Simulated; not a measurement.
# BeTe5: one candidate of a structure search

Where does this trial cell of BeTe5 go when cell and atoms are let free?

Program: an electronic-structure code. Level of theory: DFT PBE, scalar-relativistic, plane waves, PAW. These are calculated values, not measurements.

## (1) The system as given

Symmetry: P-62m, No. 189, hexagonal system. Conventional cell: a = 6.531 Å, b = 6.531 Å, c = 5.917 Å, α = 90.00°, β = 90.00°, γ = 120.00°. Be (site symmetry -62m) has 12 Te at 3.59 to 3.77 Å in its first shell of neighbours. Around Te (site symmetry -6) lie 9 Te at 3.72 to 3.77 Å and 3 Be at 3.77 Å. Te (site symmetry m2m) has 10 Te at 3.52 to 3.90 Å and 2 Be at 3.59 Å in its first shell of neighbours.

Coordinates:

```cif
data_structure
_symmetry_space_group_name_H-M 'P-62m'
_symmetry_Int_Tables_number 189
_cell_length_a 6.5314
_cell_length_b 6.5314
_cell_length_c 5.9168
_cell_angle_alpha 90.000
_cell_angle_beta 90.000
_cell_angle_gamma 120.000
_cell_volume 218.59
loop_
_atom_site_label
_atom_site_type_symbol
_atom_site_symmetry_multiplicity
_atom_site_Wyckoff_symbol
_atom_site_fract_x
_atom_site_fract_y
_atom_site_fract_z
_atom_site_occupancy
Be1 Be 1 b 0.00000 0.00000 0.50000 1
Te1 Te 2 d 0.33333 0.66667 0.50000 1
Te2 Te 3 f 0.00000 0.68848 0.00000 1
```

Recipe of the guess: species swapped into a database cell of La5Mg (P-62m, No. 189), with Te on the La sites and Be on the Mg sites. The dimensions are guesses.

## (2) The guess as it stands, on a coarse mesh

Contents of input.yaml:

```yaml
crystal:
  lattice:
    - [6.53138999, 0.0, 0.0]
    - [-3.26569499, 5.65634965, 0.0]
    - [0.0, 0.0, 5.91683656]
  atoms:
    - { symbol: Be, position: [0.0, 0.0, 0.5] }
    - { symbol: Te, position: [0.33333333, 0.66666667, 0.5] }
    - { symbol: Te, position: [0.0, 0.68848425, 0.0] }
    - { symbol: Te, position: [0.68848425, 0.0, 0.0] }
    - { symbol: Te, position: [0.31151575, 0.31151575, 0.0] }
    - { symbol: Te, position: [0.66666667, 0.33333333, 0.5] }
basis:
  ecutwfc: 420
kpoints:
  mp_grid: { grid: [3, 3, 4] }
hamiltonian:
  xc: pbe
scf:
  occupations: { method: gaussian, width: 0.1 }
  lower_state_search: "off"
output:
  forces: true
  stress: true
  eigenvalues: true
```

Launch:

```bash
$ dft run input.yaml --threads 1 --pin off --max-ram 2560MiB --backend cpu --events-out ev --progress --plain --runs-dir out
```

What it wrote, shortened:

```text
Warning: RAYON_NUM_THREADS=1 ignored (pool sized by the plan → 1); use --threads N
[...]
Pseudopotentials: kind: paw
Pseudopotential: Be, paw, valence charge 2, recommended cutoff 420 eV (normal), Be.paw
Pseudopotential: Te, paw, valence charge 16, recommended cutoff 420 eV (normal), Te.paw
Functional definition: PBE
[...]
Crystal: 6 atoms, lattice volume = 218.591 Å³
Basis set: ecut = 420 eV, 4231 PW (Γ), exchange–correlation on 90×90×80 points (8 copies of the dense FFT grid, shifted against one another)
Bands: 50, of which v1, the nominal top of the filled ones, is band 41 counted from 1 (40 counted from 0)
Symmetry: 12 space group operations
Space group: P-62m (ITA 189), of the structure as read, at distance tolerance 6.0e-5 Å
[...]
SCF converged after 7 iterations
Free energy (F): -34986.685282 eV
[...]
E sigma→0 (E₀):  -34986.663728 eV
Entropy (-TS):   -0.043108 eV (-7.185 meV/atom)
Fermi energy:    6.070050 eV
[...]
--- Forces (eV/Å), atoms counted from 1 ---
  atom   1  Be     0.00000000    -0.00000000    -0.00000000
  atom   2  Te     0.00000000    -0.00000000     0.00000000
  atom   3  Te    -0.23894008     0.41385636    -0.00000000
  atom   4  Te     0.47788017    -0.00000000     0.00000000
  atom   5  Te    -0.23894008    -0.41385636     0.00000000
  atom   6  Te     0.00000000    -0.00000000    -0.00000000
[...]
--- Stress (GPa, compression-positive) ---
       -7.261745      -0.000000      -0.000000
       -0.000000      -7.261745       0.000000
       -0.000000       0.000000      -8.897029
  P = ⅓ Tr σ = -7.8068 GPa (-78.068 kbar)
--- Band table (eV; the first three rows and the last of 9) ---
[...]
```

Wall time 12 s (1 thread of Intel Xeon at 2.50GHz (Skylake/Cascade Lake), shared host); peak memory 0.43 GiB.

Read-out: pressure -7.8 GPa, largest force 0.48 eV/Å, gap on this mesh none (metal). A cheap, loose relaxation comes first.

(Continued in part 2 of 3.)
